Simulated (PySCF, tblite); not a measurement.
# C₅H₁₂BO₂P: geometry, infrared bands and NMR shifts

Wanted: the infrared bands and NMR shifts of C₅H₁₂BO₂P (`COB(P)OC1CCC1`), by calculation.

Programs: tblite 0.8.0 and PySCF 2.14.0, with density-fitted response routines of our own. Each step states its level of theory. These are calculated values for one molecule in the gas phase, unless marked as measured. Atoms are numbered from 0 throughout.

## (1) The molecule as given

21 atoms, charge 0, multiplicity 1; geometry from: force field or distance geometry start.

Bonds of the start (Å): C0–O1 1.42, O1–B2 1.47, B2–P3 1.94, B2–O4 1.48, O4–C5 1.42, C5–C6 1.52, C6–C7 1.51, C7–C8 1.52, C8–C5 1.53, C0–H9 1.12, C0–H10 1.10, C0–H11 1.11, P3–H12 1.46, P3–H13 1.44, C5–H14 1.13, C6–H15 1.11, C6–H16 1.12, C7–H17 1.12, C7–H18 1.12, C8–H19 1.11, C8–H20 1.10.

## (2) Relaxing the molecule with GFN2-xTB

Job settings and geometry (Å):

```
{"job": {"kind": "relax", "xc": "GFN2-xTB", "basis": "xTB"}, "charge": 0, "multiplicity": 1}
C      3.090700    -0.880500    -0.040300
O      2.131100    -0.057700    -0.697900
B      1.350100     0.634800     0.338000
P      1.887500     2.393100     0.943000
O      0.124300     0.008100     0.889100
C     -0.980600     0.360200     0.067500
C     -2.281100    -0.112500     0.692700
C     -2.483800    -1.077000    -0.456300
C     -1.181600    -0.617000    -1.087900
H      2.586700    -1.661000     0.589300
H      3.675000    -1.406200    -0.814500
H      3.791500    -0.278800     0.572000
H      0.636500     2.649300     1.660100
H      1.486400     3.044800    -0.279700
H     -1.042100     1.448300    -0.216900
H     -3.058700     0.683400     0.738200
H     -2.142400    -0.637200     1.671000
H     -2.452800    -2.151400    -0.140200
H     -3.379100    -0.821300    -1.071800
H     -1.339100    -0.088400    -2.050800
H     -0.427400    -1.416200    -1.128800
```

Started as:

```sh
OMP_NUM_THREADS=1 python probes_run.py task.json out
```

This one command runs all jobs of the session in turn.

Standard output:

```text
step      E/eV     max force
  0    -780.99985    3.050
  1    -781.38649    1.894
  2    -781.57843    1.062
  3    -781.62051    0.682
  4    -781.66842    0.330
  5    -781.68295    0.343
  6    -781.70538    0.374
  7    -781.71511    0.296
  8    -781.72538    0.210
  9    -781.73404    0.239
 10    -781.74621    0.314
 11    -781.76349    0.417
 12    -781.79122    0.550
 13    -781.82698    0.662
 14    -781.85754    0.609
 15    -781.87937    0.470
 16    -781.89440    0.363
 17    -781.90353    0.181
 18    -781.90764    0.161
 19    -781.91010    0.100
 20    -781.91191    0.124
 21    -781.91361    0.120
 22    -781.91524    0.118
 23    -781.91692    0.112
 24    -781.91903    0.126
 25    -781.92219    0.172
 26    -781.92702    0.201
 27    -781.93427    0.234
 28    -781.94533    0.313
 29    -781.96351    0.488
 30    -781.98740    0.583
 31    -782.02066    0.603
 32    -782.04760    0.667
 33    -782.02474    1.045
 34    -782.10338    0.433
 35    -782.12727    0.374
 36    -782.17396    0.418
 37    -782.18978    0.495
 38    -782.22515    0.512
 39    -782.29798    0.432
 40    -782.32697    0.338
 41    -782.35906    0.481
 42    -782.37692    0.484
 43    -782.39533    0.397
 44    -782.42064    0.324
 45    -782.43771    0.437
 46    -782.46585    0.517
 47    -782.49072    0.552
 48    -782.51210    0.425
 49    -782.52593    0.315
 50    -782.53698    0.272
 51    -782.54935    0.257
 52    -782.56439    0.293
 53    -782.57761    0.269
 54    -782.59022    0.238
 55    -782.60174    0.244
 56    -782.61386    0.270
 57    -782.62776    0.293
 58    -782.64386    0.344
 59    -782.65928    0.246
 60    -782.67271    0.211
 61    -782.68428    0.218
 62    -782.69673    0.245
 63    -782.71130    0.273
 64    -782.72490    0.234
 65    -782.73533    0.235
 66    -782.74354    0.198
 67    -782.75064    0.216
 68    -782.75831    0.170
 69    -782.76488    0.185
 70    -782.76951    0.170
 71    -782.77361    0.138
 72    -782.77725    0.153
 73    -782.78031    0.110
 74    -782.78253    0.113
 75    -782.78403    0.087
 76    -782.78525    0.083
 77    -782.78666    0.093
 78    -782.78847    0.105
 79    -782.79056    0.099
 80    -782.79244    0.101
 81    -782.79387    0.111
 82    -782.79512    0.109
 83    -782.79645    0.081
 84    -782.79767    0.080
 85    -782.79871    0.069
 86    -782.79964    0.065
 87    -782.80054    0.066
 88    -782.80155    0.089
 89    -782.80276    0.105
 90    -782.80401    0.087
 91    -782.80513    0.065
 92    -782.80605    0.065
 93    -782.80695    0.073
 94    -782.80811    0.092
 95    -782.80973    0.098
 96    -782.81160    0.110
 97    -782.81340    0.094
 98    -782.81488    0.093
 99    -782.81655    0.081
100    -782.81841    0.078
101    -782.82030    0.089
102    -782.82133    0.079
103    -782.82216    0.083
104    -782.82294    0.071
105    -782.82421    0.058
106    -782.82468    0.043
107    -782.82503    0.032
108    -782.82523    0.030
109    -782.82542    0.029
110    -782.82564    0.029
111    -782.82594    0.035
112    -782.82629    0.040
113    -782.82663    0.032
114    -782.82690    0.029
115    -782.82709    0.027
116    -782.82723    0.025
117    -782.82738    0.025
118    -782.82752    0.027
119    -782.82765    0.032
120    -782.82778    0.032
121    -782.82792    0.026
122    -782.82809    0.028
123    -782.82828    0.029
124    -782.82846    0.032
125    -782.82861    0.030
126    -782.82877    0.030
127    -782.82898    0.034
128    -782.82931    0.041
129    -782.82976    0.066
130    -782.83039    0.075
131    -782.83125    0.090
132    -782.83241    0.094
133    -782.83381    0.083
134    -782.83524    0.078
135    -782.83656    0.072
136    -782.83752    0.075
137    -782.83591    0.221
138    -782.83863    0.062
139    -782.83904    0.039
140    -782.83981    0.039
141    -782.84038    0.047
142    -782.84060    0.035
143    -782.84082    0.025
144    -782.84098    0.031
145    -782.84118    0.035
146    -782.84139    0.036
147    -782.84162    0.031
148    -782.84184    0.035
149    -782.84218    0.042
150    -782.84263    0.052
151    -782.84331    0.060
152    -782.84414    0.080
153    -782.84549    0.115
154    -782.84652    0.183
155    -782.84840    0.145
156    -782.84977    0.128
157    -782.85071    0.081
158    -782.85162    0.084
159    -782.85234    0.068
160    -782.85317    0.059
161    -782.85387    0.051
162    -782.85464    0.054
163    -782.85532    0.048
164    -782.85590    0.040
165    -782.85624    0.051
166    -782.85651    0.040
167    -782.85682    0.050
168    -782.85715    0.035
169    -782.85750    0.040
170    -782.85779    0.044
171    -782.85814    0.041
172    -782.85848    0.045
173    -782.85885    0.043
174    -782.85927    0.043
175    -782.85970    0.036
176    -782.86001    0.032
177    -782.86022    0.027
178    -782.86035    0.021
179    -782.86046    0.021
180    -782.86055    0.017
181    -782.86061    0.016
182    -782.86066    0.017
183    -782.86073    0.017
184    -782.86081    0.021
185    -782.86091    0.023
186    -782.86103    0.023
187    -782.86118    0.026
188    -782.86141    0.037
189    -782.86174    0.046
190    -782.86213    0.042
191    -782.86249    0.033
192    -782.86275    0.029
193    -782.86297    0.032
194    -782.86315    0.034
195    -782.86340    0.062
196    -782.86364    0.045
197    -782.86396    0.038
198    -782.86417    0.035
199    -782.86452    0.044
200    -782.86489    0.049
201    -782.86543    0.048
202    -782.86613    0.056
203    -782.86701    0.063
204    -782.86703    0.165
205    -782.86850    0.072
206    -782.86910    0.063
207    -782.87057    0.092
208    -782.87108    0.045
209    -782.87159    0.038
210    -782.87218    0.041
211    -782.87233    0.031
212    -782.87249    0.021
213    -782.87264    0.029
214    -782.87271    0.026
215    -782.87279    0.024
216    -782.87286    0.026
217    -782.87295    0.026
218    -782.87306    0.029
219    -782.87317    0.026
220    -782.87328    0.027
221    -782.87340    0.028
222    -782.87350    0.026
223    -782.87360    0.017
224    -782.87369    0.016
225    -782.87378    0.017
226    -782.87386    0.017
227    -782.87393    0.019
228    -782.87401    0.017
229    -782.87411    0.018
230    -782.87404    0.056
231    -782.87426    0.014
232    -782.87431    0.012
233    -782.87437    0.011
234    -782.87438    0.010
```

Relaxation path: (not every step is listed)

| step | energy from step 0 (eV) | largest force (eV/Å) |
| --- | --- | --- |
| 0 | 0.0000 | 3.0497 |
| 1 | -0.3866 | 1.8944 |
| 2 | -0.5786 | 1.0618 |
| 3 | -0.6207 | 0.6818 |
| 4 | -0.6686 | 0.3301 |
| 5 | -0.6831 | 0.3433 |
| 6 | -0.7055 | 0.3737 |
| 7 | -0.7153 | 0.2964 |
| 8 | -0.7255 | 0.2105 |
| 30 | -0.9875 | 0.5828 |
| 52 | -1.5645 | 0.2934 |
| 74 | -1.7827 | 0.1125 |
| 96 | -1.8117 | 0.1104 |
| 118 | -1.8277 | 0.0270 |
| 140 | -1.8400 | 0.0388 |
| 162 | -1.8548 | 0.0541 |
| 184 | -1.8610 | 0.0208 |
| 206 | -1.8692 | 0.0633 |
| 228 | -1.8742 | 0.0175 |
| 229 | -1.8743 | 0.0185 |
| 230 | -1.8742 | 0.0559 |
| 231 | -1.8744 | 0.0140 |
| 232 | -1.8745 | 0.0121 |
| 233 | -1.8745 | 0.0112 |
| 234 | -1.8745 | 0.0097 |

Distances of close pairs at the start and the end, largest changes first:

```
  bond  before (Å)  after (Å)  change (Å)
 B2–O4       1.483      1.342      -0.141
 O1–B2       1.471      1.350      -0.121
P3–H12       1.465      1.377      -0.087
P3–H13       1.442      1.384      -0.059
C7–H17       1.120      1.087      -0.033
C5–H14       1.126      1.094      -0.032
C6–H16       1.119      1.087      -0.032
 C0–H9       1.122      1.092      -0.031
```

The next job starts from the end point, and lists it.

## (3) Vibrational analysis with GFN2-xTB

Job settings and geometry (Å):

```
{"job": {"kind": "ir", "xc": "GFN2-xTB", "basis": "xTB"}, "charge": 0, "multiplicity": 1}
C      2.569081    -0.943478     0.460965
O      1.287539    -0.408792     0.245545
B      0.973517     0.893474     0.412608
P      2.217581     2.255723     1.016557
O     -0.267572     1.372880     0.236131
C     -1.432624     0.664661    -0.118157
C     -1.840114    -0.558755     0.721575
C     -2.175876    -1.302282    -0.580300
C     -1.404435    -0.232522    -1.368058
H      2.464437    -1.852928     1.055707
H      3.022938    -1.193869    -0.501703
H      3.213559    -0.233210     0.990970
H      1.480403     3.306559     0.517698
H      3.048261     2.210561    -0.089335
H     -2.224318     1.418528    -0.165513
H     -2.649929    -0.407384     1.431883
H     -0.980056    -0.984500     1.231545
H     -1.800999    -2.319324    -0.660481
H     -3.241200    -1.294658    -0.801288
H     -1.879717     0.168557    -2.260378
H     -0.389398    -0.542299    -1.600237
```

Standard output:

```text
mode    cm-1     km/mol
  1      41.8      0.50
  2      75.6      0.03
  3      82.9      0.92
  4      94.3      1.18
  5     141.9      6.42
  6     146.5      6.48
  7     167.0      1.78
  8     186.9      2.75
  9     242.6      0.79
 10     359.9      9.02
 11     415.4      3.05
 12     457.7     41.96
 13     480.4      3.48
 14     619.6     18.98
 15     642.0      3.52
 16     735.2      9.94
 17     758.2     16.23
 18     802.4      4.03
 19     813.0      0.01
 20     912.0      5.27
 21     978.1      0.46
 22     990.7    137.24
 23    1026.1     65.56
 24    1026.5      2.34
 25    1068.8      5.14
 26    1097.2      3.53
 27    1128.6     12.16
 28    1131.6      5.47
 29    1136.4     10.95
 30    1139.2     18.62
 31    1181.4      0.18
 32    1193.4      7.75
 33    1204.5    227.81
 34    1228.3      2.22
 35    1238.3      0.77
 36    1246.7     58.63
 37    1256.5      0.12
 38    1288.1    426.61
 39    1334.1    119.83
 40    1412.4     19.75
 41    1456.4      0.91
 42    1462.1      2.09
 43    1463.0      3.18
 44    1471.8      5.84
 45    1486.5      1.26
 46    2319.7    119.88
 47    2432.9    114.63
 48    2918.2     40.10
 49    2928.6     34.76
 50    2952.0     27.06
 51    2976.7     24.31
 52    3004.3      0.20
 53    3010.7     60.66
 54    3017.9     38.19
 55    3023.5     47.56
 56    3040.1     19.61
 57    3046.3     43.69
```

Which atoms move in the most intense modes:

| cm⁻¹ | km/mol | atoms |
| --- | --- | --- |
| 991 | 137.2 | B2 37 %, C0 14 %, O1 14 % |
| 1026 | 65.6 | C7 17 %, C6 11 %, C5 11 %, H15 10 % |
| 1204 | 227.8 | O1 24 %, O4 18 %, B2 16 %, C5 11 % |
| 1288 | 426.6 | B2 38 %, O4 14 %, C5 11 % |
| 1334 | 119.8 | H14 59 %, B2 12 %, O4 11 % |
| 2320 | 119.9 | H13 81 %, H12 16 % |
| 2433 | 114.6 | H12 81 %, H13 16 % |
| 3011 | 60.7 | H19 46 %, H15 45 % |

## (4) NMR shieldings: PBE0/pcSseg-1

Same as in step 3 but for these lines:

```diff
@@ -1,2 +1,2 @@
-{"job": {"kind": "ir", "xc": "GFN2-xTB", "basis": "xTB"}, "charge": 0, "multiplicity": 1}
+{"job": {"kind": "nmr", "xc": "PBE0", "basis": "pcSseg-1"}, "charge": 0, "multiplicity": 1}
 C      2.569081    -0.943478     0.460965
```

With the program's defaults for keys left out, this is: GIAO PBE0/pcSseg-1 NMR shielding, non-relativistic, gas phase.

Standard output:

```text
coarse grid: 17752 points
cycle   1  E = -713.6490652605  dE =  1.229e+00  |g| = 7.778e-01  |ddm| = 3.982e+00
cycle   2  E = -713.5424495702  dE =  1.066e-01  |g| = 1.102e+00  |ddm| = 1.413e+00
cycle   3  E = -713.7624727402  dE = -2.200e-01  |g| = 9.057e-02  |ddm| = 9.087e-01
cycle   4  E = -713.7638958454  dE = -1.423e-03  |g| = 3.980e-02  |ddm| = 1.032e-01
cycle   5  E = -713.7642521039  dE = -3.563e-04  |g| = 7.203e-03  |ddm| = 3.533e-02
cycle   6  E = -713.7642623847  dE = -1.028e-05  |g| = 3.283e-03  |ddm| = 1.000e-02
cycle   7  E = -713.7642642389  dE = -1.854e-06  |g| = 9.496e-04  |ddm| = 2.930e-03
final grid: 166056 points
cycle   8  E = -713.8395534635  dE = -4.912e-05  |g| = 1.294e-02  |ddm| = 3.610e-02
cycle   9  E = -713.8395252863  dE =  2.818e-05  |g| = 1.800e-02  |ddm| = 2.005e-02
cycle  10  E = -713.8395872692  dE = -6.198e-05  |g| = 1.324e-03  |ddm| = 1.162e-02
cycle  11  E = -713.8395876619  dE = -3.927e-07  |g| = 2.439e-04  |ddm| = 1.506e-03
cycle  12  E = -713.8395876727  dE = -1.081e-08  |g| = 7.881e-05  |ddm| = 2.559e-04
cycle  13  E = -713.8395876738  dE = -1.097e-09  |g| = 3.469e-05  |ddm| = 8.700e-05
cycle  14  E = -713.8395876740  dE = -2.358e-10  |g| = 9.214e-06  |ddm| = 3.260e-05
converged SCF energy = -713.8395876740

GIAO shielding tensors (ppm)
atom      isotropic    diamagn.    paramagn.     s11        s22        s33       span
  0 C      129.111     241.989    -112.877    101.522    104.293    181.519     79.997
  1 O      200.715     402.469    -201.754      1.375    269.902    330.867    329.492
  2 B       68.248     199.926    -131.678     53.625     70.651     80.468     26.843
  3 P      588.994     968.220    -379.226    509.195    618.700    639.087    129.892
  4 O      157.528     396.556    -239.028     66.979    135.422    270.184    203.205
  5 C      114.211     242.990    -128.779     84.871    100.986    156.776     71.904
  6 C      154.657     252.192     -97.535    133.957    150.933    179.082     45.125
  7 C      174.942     252.584     -77.642    162.805    177.329    184.693     21.888
  8 C      154.613     251.846     -97.233    133.899    150.749    179.191     45.292
  9 H       27.683      28.374      -0.691     23.427     25.686     33.937     10.511
 10 H       27.763      28.521      -0.758     24.037     25.302     33.951      9.915
 11 H       27.939      28.349      -0.411     23.169     28.680     31.967      8.798
 12 H       30.518      31.424      -0.905     24.943     28.639     37.972     13.029
 13 H       30.353      30.911      -0.558     25.518     28.394     37.146     11.627
 14 H       27.182      31.346      -4.164     22.508     28.064     30.974      8.466
 15 H       29.462      31.004      -1.541     25.799     27.043     35.545      9.746
 16 H       28.969      33.229      -4.260     25.614     29.604     31.688      6.074
 17 H       29.946      30.654      -0.707     25.659     27.779     36.401     10.742
 18 H       30.206      30.189       0.017     26.932     27.044     36.642      9.710
 19 H       29.459      31.256      -1.798     25.823     27.045     35.508      9.685
 20 H       28.832      33.451      -4.619     25.387     29.445     31.664      6.278
```

It took 88 s on 1 thread of Arm Neoverse N1, shared host; peak memory 0.99 GiB.

The references, computed at this level on geometries of the same kind, shield at (ppm): ¹H TMS 31.72, ¹³C TMS 186.9, ¹⁷O H2O 336.1, ³¹P H3PO4 318.4, ¹¹B BF3·OEt2 100.1. Their shielding less the atom's gives the shift. The references are single molecules in the gas phase, so shifts against H2O, NH3, PH3, H3PO4 or CFCl3 are not on the usual liquid scales and can be off by tens of ppm. Atoms listed in one row are averaged.

| atoms | environment | σ (ppm) | δ (ppm) | δ scaled to CDCl3 |
| --- | --- | --- | --- | --- |
| C5 | sp3 CH bonded to O | 114.2 | 72.7 | 69.1 |
| C0 | methyl carbon bonded to O | 129.1 | 57.8 | 54.5 |
| C6, C8 | sp3 CH2 in a ring | 154.6 | 32.3 | 29.6 |
| C7 | sp3 CH2 in a ring | 174.9 | 12.0 | 9.8 |
| H14 | hydrogen on an sp3 CH bonded to O | 27.18 | 4.54 | 4.38 |
| H9, H10, H11 | hydrogen on a methyl carbon bonded to O | 27.80 | 3.92 | 3.80 |
| H16, H20 | hydrogen on an sp3 CH2 in a ring | 28.90 | 2.82 | 2.76 |
| H15, H19 | hydrogen on an sp3 CH2 in a ring | 29.46 | 2.26 | 2.23 |
| H17 | hydrogen on an sp3 CH2 in a ring | 29.95 | 1.77 | 1.77 |
| H18 | hydrogen on an sp3 CH2 in a ring | 30.21 | 1.51 | 1.53 |
| H12, H13 | hydrogen on a phosphorus bonded to B | 30.44 | 1.28 | – |
| O4 | oxygen bonded to C, B | 157.5 | 178.6 | – |
| O1 | oxygen bonded to C, B | 200.7 | 135.4 | – |
| B2 | boron bonded to 2 O, P | 68.2 | 31.8 | – |
| P3 | phosphorus bonded to B, 2 H | 589.0 | -270.6 | – |

The scaled column applies a straight-line fit of computed shieldings to shifts measured in CDCl3 (root-mean-square error 0.16 ppm for H, 1.9 ppm for C).

The run also stored atomic charges by several schemes (e):

```csv
atoms,Mulliken,IAO,Hirshfeld,ESP fit
C0,-0.03,-0.19,-0.02,-0.22
O1,-0.52,-0.40,-0.16,-0.17
B2,0.49,0.31,0.19,0.51
P3,-0.19,-0.01,-0.04,-0.44
O4,-0.50,-0.39,-0.18,-0.48
C5,0.07,0.09,0.06,0.24
"C6, C8",-0.20,-0.28,-0.08,-0.07
C7,-0.24,-0.27,-0.07,-0.26
```

Mayer bond orders: C0–O1 0.89, O1–B2 1.11, B2–P3 1.01, B2–O4 1.22, O4–C5 0.84, C5–C6 1.03, C6–C7 1.04, C7–C8 1.04, C8–C5 1.03.

Ring of atoms C5, C6, C7, C8: NICS(0) -1.5, NICS(1) -1.0, NICS(1)zz 0.7 ppm (means of both faces; NICS(1) differs between them: -2.2 and 0.1).

## (5) Summary of results

| quantity | value |
| --- | --- |
| strongest single infrared mode (GFN2-xTB) | 1288 cm⁻¹, 427 km/mol |
| zero-point energy (GFN2-xTB) | 105.1 kcal/mol |
| ¹³C shifts against TMS (PBE0/pcSseg-1, means over atoms taken as alike) | 72.7, 57.8, 32.3, 12.0 ppm |
| ¹H shifts against TMS (PBE0/pcSseg-1, means over atoms taken as alike) | 4.54, 3.92, 2.82, 2.26, 1.77, 1.51, 1.28 ppm |
| ¹⁷O shifts against H2O (PBE0/pcSseg-1) | 178.6, 135.4 ppm |
| ¹¹B shifts against BF3·OEt2 (PBE0/pcSseg-1) | 31.8 ppm |
| ³¹P shifts against H3PO4 (PBE0/pcSseg-1) | -270.6 ppm |

Over 234 steps the energy fell by 1.875 eV; of the close pairs, B2–O4 changed most, 1.483 to 1.342 Å. All 57 modes are real, so the xTB geometry is a minimum. The strongest single mode, at 1288 cm⁻¹, has its largest shares on B2, O4 and C5 (the list is cut at 3 atoms). Unscaled tight-binding wavenumbers are off by several per cent, some by more. Its intensities can rank the bands wrongly. The most deshielded carbon is C5 (sp3 CH bonded to O), at 72.7 ppm: deshielded by the electronegative neighbour. The most deshielded hydrogen is H14 (hydrogen on an sp3 CH bonded to O), at 4.54 ppm: its carbon carries O, an electronegative neighbour. At PBE0/pcSseg-1: The largest span, 329 ppm, is at O1, where the paramagnetic term is -202 ppm.
